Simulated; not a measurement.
# TiSb: what a guessed cell relaxes into

The task: take a trial cell of TiSb to zero force and stress.

Method: DFT PBE, scalar-relativistic, plane waves, PAW.

2 further runs of the same task are left out: 1 that didn't finish, 1 set aside as unsound or not needed.

### 1 Starting point

It takes space group P6/mmm (No. 191, hexagonal). Conventional cell: a = 4.674 Å, b = 4.674 Å, c = 4.938 Å, α = 90.00°, β = 90.00°, γ = 120.00°. Ti (site symmetry 6mm) has 1 Ti at 2.06 Å in its first shell of neighbours. Sb (site symmetry -6m2) has 3 Sb at 2.70 Å and 6 Ti at 3.06 Å in its first shell of neighbours.

As a file:

```cif
data_structure
_symmetry_space_group_name_H-M 'P6/mmm'
_symmetry_Int_Tables_number 191
_cell_length_a 4.6738
_cell_length_b 4.6738
_cell_length_c 4.9380
_cell_angle_alpha 90.000
_cell_angle_beta 90.000
_cell_angle_gamma 120.000
_cell_volume 93.41
loop_
_atom_site_label
_atom_site_type_symbol
_atom_site_symmetry_multiplicity
_atom_site_Wyckoff_symbol
_atom_site_fract_x
_atom_site_fract_y
_atom_site_fract_z
_atom_site_occupancy
Ti1 Ti 2 e 0.00000 0.00000 0.79109 1
Sb1 Sb 2 d 0.33333 0.66667 0.50000 1
```

The cell is invented: random cell by space group and Wyckoff sites (P6/mmm, No. 191). The dimensions are guesses.

### 2 The guess as it stands, on a coarse mesh

Contents of input.yaml:

```yaml
crystal:
  lattice:
    - [4.67377979, 0.0, 0.0]
    - [-2.3368899, 4.04761203, 0.0]
    - [0.0, 0.0, 4.93797748]
  atoms:
    - { symbol: Ti, position: [0.0, 0.0, 0.79109309] }
    - { symbol: Ti, position: [0.0, 0.0, 0.20890691] }
    - { symbol: Sb, position: [0.33333333, 0.66666667, 0.5] }
    - { symbol: Sb, position: [0.66666667, 0.33333333, 0.5] }
basis:
  ecutwfc: 420
kpoints:
  mp_grid: { grid: [6, 6, 4] }
hamiltonian:
  xc: pbe
scf:
  occupations: { method: gaussian, width: 0.1 }
  lower_state_search: "off"
output:
  forces: true
  stress: true
  eigenvalues: true
```

Run with:

```console
> dft run input.yaml --threads 1 --pin off --max-ram 2560MiB --backend cpu --events-out ev --progress --plain --runs-dir out
```

Log (excerpt; [...] marks lines left out):

```text
Warning: RAYON_NUM_THREADS=1 ignored (pool sized by the plan → 1); use --threads N
[...]
Pseudopotentials: kind: paw
Pseudopotential: Ti, paw, valence charge 12, recommended cutoff 420 eV (normal), Ti.paw
Pseudopotential: Sb, paw, valence charge 15, recommended cutoff 420 eV (normal), Sb.paw
Functional definition: PBE
[...]
Crystal: 4 atoms, lattice volume = 93.415 Å³
Basis set: ecut = 420 eV, 1847 PW (Γ), exchange–correlation on 64×64×72 points (8 copies of the dense FFT grid, shifted against one another)
Bands: 33, of which v1, the nominal top of the filled ones, is band 27 counted from 1 (26 counted from 0)
Symmetry: 24 space group operations
Space group: P6/mmm (ITA 191), of the structure as read, at distance tolerance 4.5e-5 Å
[...]
SCF converged after 8 iterations
Free energy (F): -17964.577889 eV
[...]
E sigma→0 (E₀):  -17964.564081 eV
Entropy (-TS):   -0.027616 eV (-6.904 meV/atom)
Fermi energy:    11.591922 eV
[...]
--- Forces (eV/Å), atoms counted from 1 ---
  atom   1  Ti     0.00000000    -0.00000000    -0.33583234
  atom   2  Ti    -0.00000000     0.00000000     0.33583234
  atom   3  Sb     0.00000000     0.00000000     0.00000000
  atom   4  Sb    -0.00000000    -0.00000000    -0.00000000
[...]
--- Stress (GPa, compression-positive) ---
       15.088850      -0.000000      -0.000000
        0.000000      15.088850       0.000000
       -0.000000       0.000000      -2.051601
  P = ⅓ Tr σ = 9.3754 GPa (93.754 kbar)
--- Band table (eV; the first three rows and the last of 21) ---
[...]
```

It took 2.8 s on 1 thread of AMD EPYC 7B13 (Zen 3), shared host; peak memory 0.41 GiB.

The probe gives pressure 9.4 GPa, largest force 0.34 eV/Å, gap on this mesh none (metal). A guess like this is first relaxed loosely on the coarse mesh.

### 3 Rough relaxation on the coarse mesh

input.yaml: that of step 2 with these lines changed.

```diff
@@ -23 +23,6 @@
   eigenvalues: true
+relax:
+  adjacent_minimum: "off"
+  f_tol: 0.04
+  max_steps: 70
+  cell: { stress_tol: 0.4 }
```

Run with:

```console
> dft run input.yaml --threads 1 --pin off --max-ram 2560MiB --backend cpu --events-out ev --progress --plain --runs-dir out
```

Log:

```text
Warning: RAYON_NUM_THREADS=1 ignored (pool sized by the plan → 1); use --threads N
Engine: dft, x86_64-unknown-linux-gnu
[... 4 set-up lines as earlier in the session ...]
  parameter kappa = 0.804
  parameter beta = 0.06672455060314922
  exchange = pbe_x(kappa = kappa, mu = beta*pi^2/3)
  correlation = pbe_c(beta = beta)
Crystal: 4 atoms, lattice volume = 93.415 Å³
Basis set: ecut = 420 eV, 1847 PW (Γ), exchange–correlation on 64×64×72 points (8 copies of the dense FFT grid, shifted against one another)
Bands: 33, of which v1, the nominal top of the filled ones, is band 27 counted from 1 (26 counted from 0)
[... 2 set-up lines as earlier in the session ...]
k-points: 21 of 144
Non-local potential: Ti, projectors of the file, l = 0: 3, l = 1: 2, l = 2: 3, l = 3: 1
Non-local potential: Sb, projectors of the file, l = 0: 2, l = 1: 2, l = 2: 2, l = 3: 2
PAW form: soft (Blöchl's): semilocal exchange-correlation on the pseudo side does not see the compensation charge
PAW one-centre angular grid: Ti, 590 points (default); XC on 64 Gauss nodes
PAW one-centre angular grid: Sb, 590 points (default); XC on 64 Gauss nodes
Initial density: superposition of atomic densities (neutral atoms: chi_scale 0, normalization atom), corrected by the library's trained network
Initial wavefunctions: pseudopotential atomic-orbital guess
Functional: x = pbe(κ = 0.804, μ = 0.2195149727645171), c = pbe(β = 0.06672455060314922)
SCF iter   1: F=—  HF=-17964.588585 eV  |F-HF|=—  |Δ(HF+E_count)|=         —  Δρ=6.86e-3  dr2=3.89e-2  ethr=1.77e-3  ⟨swp⟩=6.0  Hψ=3059  notcnv=0
preconditioner: auto → Kerker (q_TF=auto, 2.490 Å⁻¹)  [metal: Δε(μ)=0.030 eV  Ē_g=5.574 eV  σ=0.100 eV  W_gap=0.16  n_scr=20 (ndim 8)  ℏωp=16.3 eV  f_vac=0.000  D(μ)=5.71/eV (n_scr^D=58)]
SCF iter   2: F=—  HF=-17964.581742 eV  |F-HF|=—  |Δ(HF+E_count)|=   6.84e-3  Δρ=3.62e-3  dr2=1.63e-2  ethr=7.20e-5  ⟨swp⟩=1.3  Hψ=870  notcnv=0
SCF iter   3: F=—  HF=-17964.578336 eV  |F-HF|=—  |Δ(HF+E_count)|=   3.41e-3  Δρ=7.62e-4  dr2=1.93e-3  ethr=3.02e-5  ⟨swp⟩=2.0  Hψ=823  notcnv=0
SCF iter   4: F=—  HF=-17964.577911 eV  |F-HF|=—  |Δ(HF+E_count)|=   4.25e-4  Δρ=2.51e-4  dr2=1.51e-4  ethr=3.58e-6  ⟨swp⟩=2.0  Hψ=850  notcnv=0
SCF iter   5: F=—  HF=-17964.577899 eV  |F-HF|=—  |Δ(HF+E_count)|=   1.24e-5  Δρ=9.50e-5  dr2=1.48e-5  ethr=2.80e-7  ⟨swp⟩=2.0  Hψ=862  notcnv=0
SCF iter   6: F=—  HF=-17964.577888 eV  |F-HF|=—  |Δ(HF+E_count)|=   1.07e-5  Δρ=3.02e-5  dr2=1.07e-6  ethr=2.75e-8  ⟨swp⟩=2.0  Hψ=854  notcnv=0  defer=1
SCF iter   7: F=—  HF=-17964.577889 eV  |F-HF|=—  |Δ(HF+E_count)|=   5.43e-7  Δρ=1.03e-5  dr2=1.26e-7  ethr=1.99e-9  ⟨swp⟩=2.4  Hψ=1240  notcnv=0  defer=1
SCF iter   8: F=-17964.577889 eV  HF=-17964.577889 eV  |F-HF|=1.58e-9  |Δ(HF+E_count)|=   4.32e-8  Δρ=2.55e-6  dr2=7.07e-9  ethr=1.85e-10  ⟨swp⟩=7.6  Hψ=2422  notcnv=0
SCF 1 converged in 8 iterations: F = -17964.577889 eV  dr2 = 7.07e-9
relax step   1: F+E_penalty+E_count = -17964.57788855 eV  Δ(F+E_penalty+E_count) = +0.000e0 eV  max|allowed force component| = 3.358e-1 eV/Å  Δτ_max = 0.0000 Å  P = +9.375 GPa  Ω = 93.415 Å³  (8 SCF iters, dr2 threshold 1.00e-7 eV, accepted)
Crystal: 4 atoms, lattice volume = 101.584 Å³
Basis set: ecut = 420 eV, 2027 PW (Γ), exchange–correlation on 64×64×72 points (8 copies of the dense FFT grid, shifted against one another)
Initial density: handed on by an earlier stage of this run
Initial wavefunctions: those handed on with the density
iter 1 solved again at ethr=1.71e-3 eV; its pass at ethr=3.10e-3 eV (dr2=9.26e-1 eV) is discarded
SCF iter   1: F=—  HF=-17965.255585 eV  |F-HF|=—  |Δ(HF+E_count)|=         —  Δρ=1.86e-2  dr2=9.34e-1  ethr=1.71e-3  ⟨swp⟩=1.0  Hψ=4014  notcnv=0
preconditioner: auto → Kerker (q_TF=auto, 2.456 Å⁻¹)  [metal: Δε(μ)=0.011 eV  Ē_g=5.343 eV  σ=0.100 eV  W_gap=0.06  n_scr=20 (ndim 8)  ℏωp=15.6 eV  f_vac=0.001  D(μ)=9.77/eV (n_scr^D=144)]
SCF iter   2: F=—  HF=-17965.177139 eV  |F-HF|=—  |Δ(HF+E_count)|=   7.84e-2  Δρ=8.55e-3  dr2=2.13e-1  ethr=1.71e-3  ⟨swp⟩=2.0  Hψ=800  notcnv=0
SCF iter   3: F=—  HF=-17965.151824 eV  |F-HF|=—  |Δ(HF+E_count)|=   2.53e-2  Δρ=1.61e-3  dr2=6.80e-3  ethr=3.95e-4  ⟨swp⟩=2.0  Hψ=890  notcnv=0  defer=2
SCF iter   4: F=—  HF=-17965.151284 eV  |F-HF|=—  |Δ(HF+E_count)|=   5.40e-4  Δρ=4.73e-4  dr2=5.27e-4  ethr=1.26e-5  ⟨swp⟩=1.8  Hψ=874  notcnv=0  defer=2
SCF iter   5: F=—  HF=-17965.151289 eV  |F-HF|=—  |Δ(HF+E_count)|=   5.63e-6  Δρ=1.64e-4  dr2=8.49e-5  ethr=9.77e-7  ⟨swp⟩=2.0  Hψ=787  notcnv=0  defer=2
SCF iter   6: F=—  HF=-17965.151236 eV  |F-HF|=—  |Δ(HF+E_count)|=   5.34e-5  Δρ=6.46e-5  dr2=8.13e-6  ethr=1.57e-7  ⟨swp⟩=2.0  Hψ=852  notcnv=0  defer=2
SCF iter   7: F=—  HF=-17965.151237 eV  |F-HF|=—  |Δ(HF+E_count)|=   9.55e-7  Δρ=1.95e-5  dr2=5.12e-7  ethr=1.51e-8  ⟨swp⟩=2.1  Hψ=1153  notcnv=0  defer=2
SCF iter   8: F=-17965.151237 eV  HF=-17965.151237 eV  |F-HF|=8.22e-9  |Δ(HF+E_count)|=   2.17e-7  Δρ=4.41e-6  dr2=2.91e-8  ethr=7.41e-10  ⟨swp⟩=8.1  Hψ=2879  notcnv=0
SCF 2 converged in 8 iterations: F = -17965.151237 eV  dr2 = 2.91e-8
relax step   2: F+E_penalty+E_count = -17965.15123691 eV  Δ(F+E_penalty+E_count) = -5.733e-1 eV  max|allowed force component| = 8.373e-1 eV/Å  Δτ_max = 0.0178 Å  P = +1.730 GPa  Ω = 101.584 Å³  energy of the carried Pulay correction = -1.884e-3 eV  (8 SCF iters, dr2 threshold 4.00e-7 eV, accepted)
Crystal: 4 atoms, lattice volume = 101.638 Å³
Basis set: ecut = 420 eV, 2037 PW (Γ), exchange–correlation on 64×64×72 points (8 copies of the dense FFT grid, shifted against one another)
iter 1 solved again at ethr=1.25e-3 eV; its pass at ethr=3.10e-3 eV (dr2=6.74e-1 eV) is discarded
SCF iter   1: F=—  HF=-17965.703556 eV  |F-HF|=—  |Δ(HF+E_count)|=         —  Δρ=2.08e-2  dr2=6.73e-1  ethr=1.25e-3  ⟨swp⟩=1.0  Hψ=4129  notcnv=0
preconditioner: auto → Kerker (q_TF=auto, 2.455 Å⁻¹)  [metal: Δε(μ)=0.072 eV  Ē_g=5.258 eV  σ=0.100 eV  W_gap=0.37  n_scr=20 (ndim 8)  ℏωp=15.6 eV  f_vac=0.000  D(μ)=5.36/eV (n_scr^D=58)]
SCF iter   2: F=—  HF=-17965.615018 eV  |F-HF|=—  |Δ(HF+E_count)|=   8.85e-2  Δρ=9.85e-3  dr2=1.65e-1  ethr=1.25e-3  ⟨swp⟩=2.3  Hψ=873  notcnv=0
SCF iter   3: F=—  HF=-17965.584652 eV  |F-HF|=—  |Δ(HF+E_count)|=   3.04e-2  Δρ=1.49e-3  dr2=4.57e-3  ethr=3.06e-4  ⟨swp⟩=2.2  Hψ=921  notcnv=0
SCF iter   4: F=—  HF=-17965.584083 eV  |F-HF|=—  |Δ(HF+E_count)|=   5.69e-4  Δρ=3.54e-4  dr2=3.58e-4  ethr=8.47e-6  ⟨swp⟩=2.0  Hψ=989  notcnv=0  defer=1
SCF iter   5: F=—  HF=-17965.583949 eV  |F-HF|=—  |Δ(HF+E_count)|=   1.34e-4  Δρ=1.03e-4  dr2=2.74e-5  ethr=6.63e-7  ⟨swp⟩=2.0  Hψ=905  notcnv=0  defer=1
SCF iter   6: F=—  HF=-17965.583947 eV  |F-HF|=—  |Δ(HF+E_count)|=   1.14e-6  Δρ=4.93e-5  dr2=4.57e-6  ethr=5.08e-8  ⟨swp⟩=2.0  Hψ=1012  notcnv=0  defer=1
SCF iter   7: F=—  HF=-17965.583948 eV  |F-HF|=—  |Δ(HF+E_count)|=   5.92e-7  Δρ=1.95e-5  dr2=6.00e-7  ethr=8.47e-9  ⟨swp⟩=2.1  Hψ=1168  notcnv=0  defer=1
SCF iter   8: F=-17965.583948 eV  HF=-17965.583948 eV  |F-HF|=3.35e-9  |Δ(HF+E_count)|=   1.21e-7  Δρ=5.13e-6  dr2=3.12e-8  ethr=7.41e-10  ⟨swp⟩=7.3  Hψ=3052  notcnv=0
SCF 3 converged in 8 iterations: F = -17965.583948 eV  dr2 = 3.12e-8
relax step   3: F+E_penalty+E_count = -17965.58394820 eV  Δ(F+E_penalty+E_count) = -4.327e-1 eV  max|allowed force component| = 2.264e0 eV/Å  Δτ_max = 0.0786 Å  P = +0.576 GPa  Ω = 101.638 Å³  energy of the carried Pulay correction = -1.896e-3 eV  (8 SCF iters, dr2 threshold 4.00e-7 eV, accepted)
[... 13 lines left out ...]
relax step   4: F+E_penalty+E_count = -17966.00445953 eV  Δ(F+E_penalty+E_count) = -4.205e-1 eV  max|allowed force component| = 6.668e-1 eV/Å  Δτ_max = 0.1578 Å  P = +0.303 GPa  Ω = 101.909 Å³  energy of the carried Pulay correction = -1.955e-3 eV  (7 SCF iters, dr2 threshold 4.00e-7 eV, accepted)
[... 13 lines left out ...]
relax step   5: F+E_penalty+E_count = -17966.21181189 eV  Δ(F+E_penalty+E_count) = -2.074e-1 eV  max|allowed force component| = 3.324e-1 eV/Å  Δτ_max = 0.0463 Å  P = +0.037 GPa  Ω = 104.312 Å³  energy of the carried Pulay correction = -2.478e-3 eV  (7 SCF iters, dr2 threshold 4.00e-7 eV, accepted)
[... 11 lines left out ...]
relax step   6: F+E_penalty+E_count = -17966.23199396 eV  Δ(F+E_penalty+E_count) = -2.018e-2 eV  max|allowed force component| = 2.209e-1 eV/Å  Δτ_max = 0.0487 Å  P = +0.070 GPa  Ω = 106.711 Å³  energy of the carried Pulay correction = -2.988e-3 eV  (6 SCF iters, dr2 threshold 4.00e-7 eV, accepted)
[... 11 lines left out ...]
relax step   7: F+E_penalty+E_count = -17966.23473490 eV  Δ(F+E_penalty+E_count) = -2.741e-3 eV  max|allowed force component| = 2.274e-2 eV/Å  Δτ_max = 0.0145 Å  P = -0.104 GPa  Ω = 106.420 Å³  energy of the carried Pulay correction = -2.926e-3 eV  (5 SCF iters, dr2 threshold 4.00e-7 eV, accepted)
Basis set: ecut = 420 eV, 2097 PW (Γ), exchange–correlation on 72×72×64 points (8 copies of the dense FFT grid, shifted against one another)
Initial wavefunctions: pseudopotential atomic-orbital guess (no wavefunctions were taken with the density)
iter 1 solved again at ethr=4.95e-8 eV; its pass at ethr=3.10e-3 eV (dr2=2.67e-5 eV) is discarded
SCF iter   1: F=—  HF=-17966.238349 eV  |F-HF|=—  |Δ(HF+E_count)|=         —  Δρ=3.07e-4  dr2=4.71e-6  ethr=4.95e-8  ⟨swp⟩=3.8  Hψ=4783  notcnv=0
preconditioner: auto → LDOS  [metal: Δε(μ)=0.057 eV  Ē_g=5.120 eV  σ=0.100 eV  W_gap=0.31  n_scr=20 (ndim 8)  ℏωp=15.3 eV  f_vac=0.022  D(μ)=4.61/eV (n_scr^D=28)  β→1.0]
SCF iter   2: F=—  HF=-17966.239201 eV  |F-HF|=—  |Δ(HF+E_count)|=   8.52e-4  Δρ=1.09e-4  dr2=1.72e-5  ethr=8.71e-9  ⟨swp⟩=2.0  Hψ=1266  notcnv=0
SCF iter   3: F=—  HF=-17966.239198 eV  |F-HF|=—  |Δ(HF+E_count)|=   3.09e-6  Δρ=1.82e-5  dr2=8.40e-7  ethr=8.71e-9  ⟨swp⟩=2.0  Hψ=1265  notcnv=0
SCF iter   4: F=—  HF=-17966.239198 eV  |F-HF|=—  |Δ(HF+E_count)|=   1.75e-9  Δρ=1.39e-5  dr2=2.66e-7  ethr=1.56e-9  ⟨swp⟩=2.0  Hψ=802  notcnv=0
SCF iter   5: F=-17966.239198 eV  HF=-17966.239198 eV  |F-HF|=2.91e-10  |Δ(HF+E_count)|=   4.90e-8  Δρ=8.82e-7  dr2=8.85e-10  ethr=4.74e-12  ⟨swp⟩=4.4  Hψ=3109  notcnv=0
SCF 8 converged in 5 iterations: F = -17966.239198 eV  dr2 = 8.85e-10
relax step   8: F+E_penalty+E_count = -17966.23919752 eV  Δ(F+E_penalty+E_count) = -4.463e-3 eV  max|allowed force component| = 2.312e-2 eV/Å  Δτ_max = 0.0000 Å  P = -0.022 GPa  Ω = 106.420 Å³  stress off target by 1.67e-1 GPa  SCF on the basis re-selected at this cell (its energy is not comparable with the rows above)  (5 SCF iters)
basis re-selected at this cell: Δ(F+E_penalty+E_count) = -4.463e-3 eV, ΔP = +0.082 GPa vs the last step (what re-selecting the basis moved, of the pressure what is left beyond the Pulay correction that the steps carried, after the strain that the cell walked since its last selection, with what the two solves' SCF thresholds leave and, on support functions, any second-order correction that the steps lacked; it is no measure of the basis error at this ecutwfc). The dense FFT grid was sized anew with the basis: this SCF ran on 36×36×32 points, the steps before it on 32×32×36, so part of this shift can come from that change (see relax.cell in the input reference). This SCF's stress stands 1.67e-1 GPa from its target on what of the cell is left free (relax.cell.stress_tol is 4.00e-1 GPa) and its largest allowed force component is 2.31e-2 eV/Å (relax.f_tol is 4.00e-2 eV/Å): within both
SCF converged after 5 iterations
Free energy (F): -17966.239198 eV
Harris-Foulkes:  -17966.239198 eV  (|F-HF|=2.91e-10)
Internal energy: -17966.216126 eV  (E = F + TS)
E sigma→0 (E₀):  -17966.227662 eV
Entropy (-TS):   -0.023071 eV (-5.768 meV/atom)
Fermi energy:    9.641621 eV
--- Per-component energies (eV) ---
  E_band       = -748.310324
  E_kinetic    = 965.263650
  E_local      = -5939.157743  (includes V_loc(G=0)·N_el)
  E_nonlocal   = 749.415146
  E_hartree    = 2626.176638
  E_xc         = -471.316381
  E_vxc        = -435.840294  (∫ρ·V_xc dr)
  E_paw        = -11251.854784  (= ΣΔE_a)
  E_vpaw       = -1340.345309  (= ΣTr[D̂ρ^β])
  E_aug_tail   = 0.000242  (compensation charges beyond the density's cutoff)
  E_ewald      = -4644.742894
  E_smearing   = -0.023071  (= −TS)
  E_closure    = -0.000000  (closes the sum)
  Σ components = -17966.239198   (vs F -17966.239198, Δ=0.00e0)
--- Forces (eV/Å), atoms counted from 1 ---
  atom   1  Ti    -0.00000000     0.00000000    -0.02311693
  atom   2  Ti     0.00000000    -0.00000000     0.02311693
  atom   3  Sb     0.00000000    -0.00000000    -0.00000000
  atom   4  Sb    -0.00000000     0.00000000     0.00000000
  max |Σ_I F_I| component: 3.70e-17 eV/Å
--- Stress (GPa, compression-positive) ---
        0.050290       0.000000      -0.000000
        0.000000       0.050290       0.000000
       -0.000000       0.000000      -0.167098
  P = ⅓ Tr σ = -0.0222 GPa (-0.222 kbar)
--- Band table (eV; the first three rows and the last of 21) ---
  k-point 0: bands = ["-47.2992", "-46.7870", "-24.4921", "-23.5799", "-23.5799", "-23.2311", "-23.2311", "-22.1455", "-19.3795", "-19.3795", "-19.2905", "-19.2856", "-19.2856", "-19.2791", "-19.2791", "-19.2151", "-19.2151", "-19.1668", "-2.1139", "3.6230", "5.4771", "5.4771", "6.7565", "7.4887", "7.4887", "7.7357", "10.1301", "10.1301", "10.2119", "11.0063", "11.0063", "11.8173", "11.8487"]
  k-point 1: bands = ["-47.2740", "-46.8149", "-24.3281", "-23.5592", "-23.5592", "-23.2531", "-23.2531", "-22.3416", "-19.3795", "-19.3795", "-19.2901", "-19.2856", "-19.2856", "-19.2793", "-19.2793", "-19.2152", "-19.2152", "-19.1664", "-2.0349", "3.6903", "5.5637", "5.5637", "5.7568", "7.5966", "7.5966", "8.6654", "10.3977", "10.3977", "10.6605", "10.6605", "11.2144", "11.2323", "11.9679"]
  k-point 2: bands = ["-47.2454", "-46.8463", "-24.1245", "-23.5351", "-23.5351", "-23.2785", "-23.2785", "-22.5768", "-19.3795", "-19.3795", "-19.2896", "-19.2855", "-19.2855", "-19.2794", "-19.2794", "-19.2152", "-19.2152", "-19.1660", "-1.9515", "3.7612", "5.1182", "5.6569", "5.6569", "7.7084", "7.7084", "10.3410", "10.3556", "10.3556", "10.7191", "10.7905", "10.8753", "10.8753", "12.0480"]
  k-point 20: bands = ["-47.2454", "-46.8462", "-24.1243", "-23.5348", "-23.5348", "-23.2789", "-23.2789", "-22.5768", "-19.4502", "-19.3653", "-19.3653", "-19.2868", "-19.2471", "-19.2471", "-19.2143", "-19.2090", "-19.1955", "-19.1955", "-0.1064", "-0.1064", "4.2032", "7.1283", "7.1283", "8.1672", "8.1672", "9.3599", "10.2794", "10.2794", "10.3644", "10.8083", "10.8083", "11.1756", "11.7808"]
--- Relaxed structure (7 steps of the walk, 7 accepted, 1 SCFs on fresh bases) ---
  F+E_penalty+E_count = -17966.23919752 eV   max|allowed force component| = 2.312e-2 eV/Å   (the final SCF, on the basis selected at the relaxed cell)
  cell:  # Å, volume = 106.4196 Å³
    - [5.066447497312536, 3.1292816779217664e-9, 1.8515698426163587e-33]
    - [-2.533223751366306, 4.387672238048107, -2.0854637457410713e-33]
    - [1.6767725970706436e-33, -1.4147768787783552e-33, 4.7872261658729]
  atoms:
    - { symbol: Ti, position: [2.3358180717924235e-33, -7.533798013719729e-35, 0.7232787626041173] }
    - { symbol: Ti, position: [3.0407414793659227e-33, 4.004808307577057e-34, 0.27672123739588284] }
    - { symbol: Sb, position: [0.3333333333333333, 0.6666666666666666, 0.49999999999999994] }
    - { symbol: Sb, position: [0.6666666666666666, 0.3333333333333333, 0.49999999999999994] }
```

It took 27 s on 1 thread of AMD EPYC 7B13 (Zen 3), shared host; peak memory 0.43 GiB.

Relaxation path:

| step | E - E(step 1) (eV/cell) | largest force component (eV/Å) | pressure (GPa) | volume (Å³) |
| --- | --- | --- | --- | --- |
| 1 | 0.0000 | 0.3358 | 9.38 | 93.41 |
| 2 | -0.5733 | 0.8373 | 1.73 | 101.58 |
| 3 | -1.0061 | 2.2643 | 0.58 | 101.64 |
| 4 | -1.4266 | 0.6668 | 0.30 | 101.91 |
| 5 | -1.6339 | 0.3324 | 0.04 | 104.31 |
| 6 | -1.6541 | 0.2209 | 0.07 | 106.71 |
| 7 | -1.6568 | 0.0227 | -0.10 | 106.42 |
| 8 | -1.6613 | 0.0231 | -0.02 | 106.42 |

Step 1 is the start. Step 8 repeats the geometry before it on a plane-wave basis chosen anew for that cell, so its energy need not be comparable with the rows above.

|  | before | after | change |
| --- | --- | --- | --- |
| a (Å) | 4.674 | 5.066 | +8.4 % |
| b (Å) | 4.674 | 5.066 | +8.4 % |
| c (Å) | 4.938 | 4.787 | -3.1 % |
| volume (Å³/atom) | 23.35 | 26.60 | +13.9 % |
| shortest distance (Å) | 2.063 | 2.138 | +3.6 % |
| space group (0.01 Å) | P6/mmm | P6/mmm | same |

Forces and stress were held to the start's 24 operations: a distortion of lower symmetry was not tested.

### 4 Spin check on a coarse mesh

Contents of input.yaml:

```yaml
crystal:
  lattice:
    - [5.0664474973, 0.0, 0.0]
    - [-2.5332237487, 4.3876722396, 0.0]
    - [0.0, 0.0, 4.7872261659]
  atoms:
    - { symbol: Ti, position: [0.0, 0.0, 0.7232787626], spin: 1.0 }
    - { symbol: Ti, position: [0.0, 0.0, 0.2767212374], spin: 1.0 }
    - { symbol: Sb, position: [0.3333333333, 0.6666666667, 0.5] }
    - { symbol: Sb, position: [0.6666666667, 0.3333333333, 0.5] }
basis:
  ecutwfc: 420
kpoints:
  mp_grid: { grid: [6, 6, 4] }
hamiltonian:
  xc: pbe
scf:
  occupations: { method: gaussian, width: 0.1 }
  lower_state_search: "off"
output:
  forces: true
  stress: true
  eigenvalues: true
  populations: true
magnetization:
  spin_polarized: true
```

Run with:

```console
> dft run input.yaml --threads 1 --pin off --max-ram 2560MiB --backend cpu --events-out ev --progress --plain --runs-dir out
```

Log (excerpt; [...] marks lines left out):

```text
[...]
SCF converged after 17 iterations
Magnetization: 0.0000 μB (27.0000 up, 27.0000 down)
Absolute magnetization: 0.0000 μB (∫|ρ↑−ρ↓|, with the PAW one-centre terms)
Spin contamination: 0.0000 ħ² per cell (⟨S²⟩ above its minimum at these occupations)
[...]
        0.050308      -0.000000       0.000000
       -0.000000       0.050308       0.000000
        0.000000       0.000000      -0.167093
  P = ⅓ Tr σ = -0.0222 GPa (-0.222 kbar)
--- Band table (eV; the first three rows and the last of 42) ---
[...]
--- Löwdin populations: 4 sites ---
  site symbol       q [e]    m [muB]
     0     Ti     11.6304     0.0000
     1     Ti     11.6304     0.0000
     2     Sb     15.2242     0.0000
     3     Sb     15.2242     0.0000
  spilling = 0.005383 (of n_electrons = 54.000000)
```

Run time: 13 s. Hardware: 1 thread of AMD EPYC 7B13 (Zen 3), shared host; peak memory 0.47 GiB.

Per atom:

| atom | Löwdin electrons |
| --- | --- |
| Ti1 | 11.63 |
| Ti2 | 11.63 |
| Sb3 | 15.22 |
| Sb4 | 15.22 |

The Löwdin counts miss 0.29 of the 54 electrons, which the atomic orbitals do not span, so they are no charges.

The same cell is solved with trial moments on Ti. The largest site moment that stays is 0.00 μB and the cell's total 0.00 μB. The workflow keeps spin only above 0.25 μB on a site, so the next run goes without spin.

(Part 1 of 2 ends here.)
